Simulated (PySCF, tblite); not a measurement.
# C4H12GeSi: geometry, infrared bands and NMR shifts

What infrared bands and NMR shifts should C4H12GeSi (`[GeH3][SiH2]C1CCC1`) show?

Programs: tblite 0.8.0 and PySCF 2.14.0, with density-fitted response routines of our own. Each step states its level of theory. These are calculated values for one molecule in the gas phase, unless marked as measured. Atoms are numbered from 0 throughout.

### Step 1. The molecule as given

18 atoms, charge 0, multiplicity 1; geometry from: force field or distance geometry start.

Bonds of the start (Å): Ge0–Si1 2.33, Si1–C2 1.87, C2–C3 1.52, C3–C4 1.51, C4–C5 1.53, C5–C2 1.53, Ge0–H6 1.55, Ge0–H7 1.54, Ge0–H8 1.55, Si1–H9 1.48, Si1–H10 1.46, C2–H11 1.12, C3–H12 1.12, C3–H13 1.12, C4–H14 1.11, C4–H15 1.11, C5–H16 1.12, C5–H17 1.11.

### Step 2. Optimising the geometry with GFN2-xTB

The job: settings as JSON, then the geometry in Å.

```
{"job": {"kind": "relax", "xc": "GFN2-xTB", "basis": "xTB"}, "charge": 0, "multiplicity": 1}
Ge     2.416500     0.240500     0.421100
Si     1.024000    -1.032400    -0.940700
C     -0.779100    -0.612900    -0.652300
C     -1.215900    -0.611500     0.800700
C     -1.515400     0.870300     0.737200
C     -1.100400     0.882600    -0.736900
H      2.060800    -0.012600     1.906200
H      3.892300    -0.137900     0.165300
H      2.205400     1.742000     0.101800
H      1.235200    -2.460300    -0.619800
H      1.369400    -0.792200    -2.340500
H     -1.472900    -1.215600    -1.293700
H     -2.138600    -1.221800     0.986300
H     -0.395900    -0.850100     1.526900
H     -0.838800     1.485200     1.372700
H     -2.596300     1.101600     0.880600
H     -0.209400     1.534400    -0.913100
H     -1.949500     1.096900    -1.413300
```

Launch:

```bash
$ OMP_NUM_THREADS=1 python probes_run.py task.json out
```

One launch serves the whole session: the jobs run in the order shown.

Output:

```text
step      E/eV     max force
  0    -498.09658    1.546
  1    -498.21567    0.648
  2    -498.27582    0.601
  3    -498.33948    0.491
  4    -498.36768    0.360
  5    -498.38730    0.282
  6    -498.39809    0.265
  7    -498.40424    0.167
  8    -498.40792    0.104
  9    -498.41089    0.145
 10    -498.41341    0.147
 11    -498.41561    0.112
 12    -498.41746    0.102
 13    -498.41882    0.089
 14    -498.41962    0.066
 15    -498.42000    0.039
 16    -498.42019    0.026
 17    -498.42031    0.038
 18    -498.42042    0.036
 19    -498.42050    0.025
 20    -498.42057    0.027
 21    -498.42062    0.023
 22    -498.42067    0.028
 23    -498.42071    0.022
 24    -498.42077    0.021
 25    -498.42084    0.025
 26    -498.42095    0.036
 27    -498.42109    0.051
 28    -498.42127    0.050
 29    -498.42147    0.033
 30    -498.42164    0.040
 31    -498.42182    0.037
 32    -498.42201    0.040
 33    -498.42225    0.040
 34    -498.42257    0.051
 35    -498.42300    0.068
 36    -498.42354    0.064
 37    -498.42414    0.054
 38    -498.42481    0.059
 39    -498.42562    0.066
 40    -498.42657    0.087
 41    -498.42750    0.089
 42    -498.42813    0.111
 43    -498.42837    0.103
 44    -498.42913    0.070
 45    -498.42966    0.053
 46    -498.43094    0.053
 47    -498.43163    0.070
 48    -498.43208    0.062
 49    -498.43261    0.041
 50    -498.43302    0.047
 51    -498.43339    0.058
 52    -498.43371    0.050
 53    -498.43412    0.048
 54    -498.43465    0.057
 55    -498.43518    0.047
 56    -498.43548    0.034
 57    -498.43562    0.029
 58    -498.43573    0.029
 59    -498.43591    0.036
 60    -498.43621    0.045
 61    -498.43650    0.037
 62    -498.43670    0.032
 63    -498.43688    0.032
 64    -498.43714    0.041
 65    -498.43745    0.045
 66    -498.43772    0.041
 67    -498.43790    0.039
 68    -498.43807    0.042
 69    -498.43834    0.051
 70    -498.43868    0.055
 71    -498.43896    0.034
 72    -498.43908    0.021
 73    -498.43914    0.023
 74    -498.43922    0.025
 75    -498.43937    0.032
 76    -498.43954    0.036
 77    -498.43966    0.021
 78    -498.43970    0.008
```

Relaxation path: (not every step is listed)

```
step  energy from step 0 (eV)  largest force (eV/Å)
   0                   0.0000                1.5463
   1                  -0.1191                0.6482
   2                  -0.1792                0.6011
   3                  -0.2429                0.4911
   4                  -0.2711                0.3600
   5                  -0.2907                0.2825
   6                  -0.3015                0.2647
   7                  -0.3077                0.1672
   8                  -0.3113                0.1043
  14                  -0.3230                0.0659
  20                  -0.3240                0.0272
  26                  -0.3244                0.0360
  32                  -0.3254                0.0402
  38                  -0.3282                0.0587
  44                  -0.3325                0.0698
  50                  -0.3364                0.0474
  56                  -0.3389                0.0338
  62                  -0.3401                0.0321
  68                  -0.3415                0.0417
  73                  -0.3426                0.0231
  74                  -0.3426                0.0249
  75                  -0.3428                0.0321
  76                  -0.3430                0.0358
  77                  -0.3431                0.0210
  78                  -0.3431                0.0083
```

Distances of close pairs at the start and the end, largest changes first:

```
  bond  before (Å)  after (Å)  change (Å)
Ge0–H8       1.550      1.503      -0.047
Ge0–H6       1.548      1.503      -0.045
Ge0–H7       1.545      1.502      -0.043
C3–H12       1.122      1.089      -0.032
C3–H13       1.121      1.091      -0.030
C2–H11       1.121      1.091      -0.029
C5–H16       1.118      1.091      -0.027
C4–H15       1.115      1.089      -0.026
```

The end geometry stands in the next job.

### Step 3. Infrared spectrum with GFN2-xTB

The job: settings as JSON, then the geometry in Å.

```
{"job": {"kind": "ir", "xc": "GFN2-xTB", "basis": "xTB"}, "charge": 0, "multiplicity": 1}
Ge     2.317150     0.293357     0.460097
Si     1.016852    -1.049457    -0.944168
C     -0.826878    -0.659553    -0.708122
C     -1.280705    -0.663931     0.763803
C     -1.306046     0.868733     0.743572
C     -1.164696     0.841441    -0.782759
H      2.071748     0.141410     1.934799
H      3.795969     0.057772     0.346813
H      2.203322     1.777679     0.256492
H      1.237705    -2.467110    -0.632162
H      1.373210    -0.812183    -2.348563
H     -1.439280    -1.283473    -1.361415
H     -2.267433    -1.103242     0.905180
H     -0.594794    -1.117637     1.480805
H     -0.440572     1.310980     1.238943
H     -2.208758     1.336225     1.132989
H     -0.393513     1.491917    -1.198146
H     -2.102042     1.043388    -1.299814
```

Output:

```text
mode    cm-1     km/mol
  1      55.8      0.06
  2      88.6      0.50
  3     112.9      0.00
  4     119.4      0.90
  5     215.7      0.05
  6     301.7     10.61
  7     345.5     55.75
  8     358.4     18.43
  9     402.5     27.76
 10     467.5      6.00
 11     589.6     15.52
 12     615.8    114.45
 13     698.9    554.48
 14     718.0     27.14
 15     760.6    362.42
 16     820.3      2.05
 17     840.2    190.01
 18     843.3     32.91
 19     896.7    145.21
 20     902.9    115.65
 21    1000.5      0.09
 22    1001.6      6.79
 23    1040.9      1.42
 24    1043.4     10.42
 25    1060.4      6.19
 26    1102.5      4.01
 27    1176.5      0.10
 28    1184.2      1.48
 29    1222.2      1.17
 30    1247.5      0.05
 31    1252.9      3.92
 32    1264.0      0.17
 33    1265.4      0.48
 34    1472.2      0.45
 35    1483.4      1.30
 36    1496.8      1.10
 37    1919.7    235.46
 38    2005.3    467.76
 39    2012.9    535.87
 40    2208.7    226.97
 41    2209.7    471.86
 42    2950.0     34.16
 43    2958.4     15.65
 44    2962.2     38.03
 45    2978.4     61.49
 46    2996.5     51.99
 47    2997.4     48.74
 48    3009.1     91.46
```

Which atoms move in the most intense modes:

```csv
cm⁻¹,km/mol,atoms
699,554.5,"Si1 28 %, H9 16 %, H10 16 %, C2 16 %"
761,362.4,"H9 43 %, H10 42 %"
840,190.0,"H8 22 %, H6 22 %, H7 20 %"
1920,235.5,"H6 36 %, H8 35 %, H7 28 %"
2005,467.8,"H6 50 %, H8 48 %"
2013,535.9,"H7 71 %, H8 16 %, H6 12 %"
2209,227.0,"H9 71 %, H10 26 %"
2210,471.9,"H10 71 %, H9 25 %"
```

### Step 4. Nuclear shieldings: PBE0/pcSseg-1

Same as in step 3 but for these lines:

```diff
@@ -1,2 +1,2 @@
-{"job": {"kind": "ir", "xc": "GFN2-xTB", "basis": "xTB"}, "charge": 0, "multiplicity": 1}
+{"job": {"kind": "nmr", "xc": "PBE0", "basis": "pcSseg-1"}, "charge": 0, "multiplicity": 1}
 Ge     2.317150     0.293357     0.460097
```

Method: GIAO PBE0/pcSseg-1 NMR shielding, non-relativistic, gas phase.

Output:

```text
coarse grid: 64216 points
cycle   1  E = -2525.2095946748  dE = -1.812e-01  |g| = 8.800e-01  |ddm| = 3.851e+00
cycle   2  E = -2525.1829410513  dE =  2.665e-02  |g| = 8.871e-01  |ddm| = 9.513e-01
cycle   3  E = -2525.2713040369  dE = -8.836e-02  |g| = 1.053e-01  |ddm| = 6.534e-01
cycle   4  E = -2525.2734242704  dE = -2.120e-03  |g| = 3.876e-02  |ddm| = 1.255e-01
cycle   5  E = -2525.2737463207  dE = -3.221e-04  |g| = 5.987e-03  |ddm| = 3.857e-02
cycle   6  E = -2525.2737535136  dE = -7.193e-06  |g| = 6.747e-04  |ddm| = 6.450e-03
final grid: 134264 points
cycle   7  E = -2525.2737277232  dE = -8.516e-08  |g| = 6.100e-04  |ddm| = 2.416e-03
cycle   8  E = -2525.2737277096  dE =  1.357e-08  |g| = 6.974e-04  |ddm| = 1.248e-03
cycle   9  E = -2525.2737278095  dE = -9.988e-08  |g| = 6.400e-05  |ddm| = 5.723e-04
cycle  10  E = -2525.2737278103  dE = -7.835e-10  |g| = 6.594e-06  |ddm| = 8.789e-05
converged SCF energy = -2525.2737278103

GIAO shielding tensors (ppm)
atom      isotropic    diamagn.    paramagn.     s11        s22        s33       span
  0 Ge    1727.975    2758.145   -1030.170   1712.368   1723.361   1748.195     35.826
  1 Si     413.106     879.996    -466.890    379.691    394.594    465.032     85.342
  2 C      172.613     253.211     -80.598    155.852    173.266    188.722     32.870
  3 C      162.712     249.283     -86.571    150.563    157.427    180.145     29.582
  4 C      166.896     250.574     -83.678    153.599    166.010    181.081     27.481
  5 C      162.749     249.254     -86.505    150.642    157.462    180.144     29.501
  6 H       28.490      30.119      -1.628     21.606     23.681     40.184     18.578
  7 H       28.630      28.983      -0.353     21.922     22.380     41.588     19.667
  8 H       28.492      30.115      -1.624     21.605     23.675     40.194     18.589
  9 H       27.673      28.550      -0.877     23.369     25.597     34.054     10.685
 10 H       27.666      28.535      -0.868     23.353     25.586     34.060     10.707
 11 H       29.527      31.289      -1.762     24.725     27.988     35.868     11.143
 12 H       29.167      30.613      -1.446     25.952     26.322     35.226      9.273
 13 H       29.963      31.398      -1.436     25.523     29.480     34.884      9.361
 14 H       29.629      31.876      -2.247     25.120     31.059     32.707      7.587
 15 H       29.692      30.070      -0.378     25.700     26.462     36.914     11.214
 16 H       29.959      31.379      -1.420     25.519     29.462     34.896      9.377
 17 H       29.166      30.591      -1.426     25.951     26.320     35.226      9.275
```

Wall time 93 s (1 thread of Intel Xeon at 2.50GHz, shared host); peak memory 0.99 GiB.

Shifts follow as δ = σ(reference) − σ, with reference shieldings (ppm) from runs at the same level and on the same kind of geometry: 1H TMS 31.72, 13C TMS 186.9, 29Si TMS 349.2, 73Ge GeMe4 1331. The references are single molecules in the gas phase. Atoms listed in one row are averaged.

| atoms | environment | σ (ppm) | δ (ppm) |
| --- | --- | --- | --- |
| C3, C5 | sp3 CH2 in a ring | 162.7 | 24.2 |
| C4 | sp3 CH2 in a ring | 166.9 | 20.0 |
| C2 | sp3 CH bonded to Si | 172.6 | 14.3 |
| H9, H10 | hydrogen on a silicon bonded to C, Ge | 27.67 | 4.05 |
| H6, H7, H8 | hydrogen on a germanium bonded to Si | 28.54 | 3.18 |
| H12, H17 | hydrogen on an sp3 CH2 in a ring | 29.17 | 2.55 |
| H11 | hydrogen on an sp3 CH bonded to Si | 29.53 | 2.19 |
| H14 | hydrogen on an sp3 CH2 in a ring | 29.63 | 2.09 |
| H15 | hydrogen on an sp3 CH2 in a ring | 29.69 | 2.03 |
| H13, H16 | hydrogen on an sp3 CH2 in a ring | 29.96 | 1.76 |
| Ge0 | germanium bonded to Si, 3 H | 1728 | -397 |
| Si1 | silicon bonded to C, Ge, 2 H | 413.1 | -63.9 |

The run also stored atomic charges by several schemes (e):

```csv
atoms,Mulliken,IAO,Hirshfeld,ESP fit
Ge0,-0.23,0.15,0.19,0.16
Si1,0.54,0.48,0.25,0.21
C2,-0.55,-0.37,-0.11,-0.01
"C3, C5",-0.17,-0.26,-0.07,-0.25
C4,-0.25,-0.26,-0.07,0.10
```

Mayer bond orders: Ge0–Si1 0.89, Si1–C2 0.88, C2–C3 1.00, C3–C4 1.04, C4–C5 1.04, C5–C2 1.00.

Ring of atoms C2, C3, C4, C5: NICS(0) 0.9, NICS(1) 0.1, NICS(1)zz 1.1 ppm (means of both faces).

### Step 5. What came out

| quantity | value |
| --- | --- |
| strongest single infrared mode (GFN2-xTB) | 699 cm⁻¹, 554 km/mol |
| zero-point energy (GFN2-xTB) | 86.7 kcal/mol |
| 13C shifts against TMS (PBE0/pcSseg-1, means over atoms taken as alike) | 24.2, 20.0, 14.3 ppm |
| 1H shifts against TMS (PBE0/pcSseg-1, means over atoms taken as alike) | 4.05, 3.18, 2.55, 2.19, 2.09, 2.03, 1.76 ppm |
| 73Ge shifts against GeMe4 (PBE0/pcSseg-1) | -397 ppm |
| 29Si shifts against TMS (PBE0/pcSseg-1) | -63.9 ppm |

What this shows: Over 78 steps the energy fell by 0.343 eV; of the close pairs, Ge0–H8 changed most, 1.550 to 1.503 Å. No mode is imaginary among the 48: a minimum at this level. The strongest single mode, at 699 cm⁻¹, has its largest shares on Si1, H9, H10 and C2 (the list is cut at 4 atoms). Unscaled tight-binding wavenumbers are off by several per cent, some by more. Its intensities can rank the bands wrongly. At PBE0/pcSseg-1: Shielding is most anisotropic at Si1 (span 85 ppm, paramagnetic term -467 ppm). Spin-orbit coupling is left out, which matters for shieldings and couplings at and beside the heavy atoms.
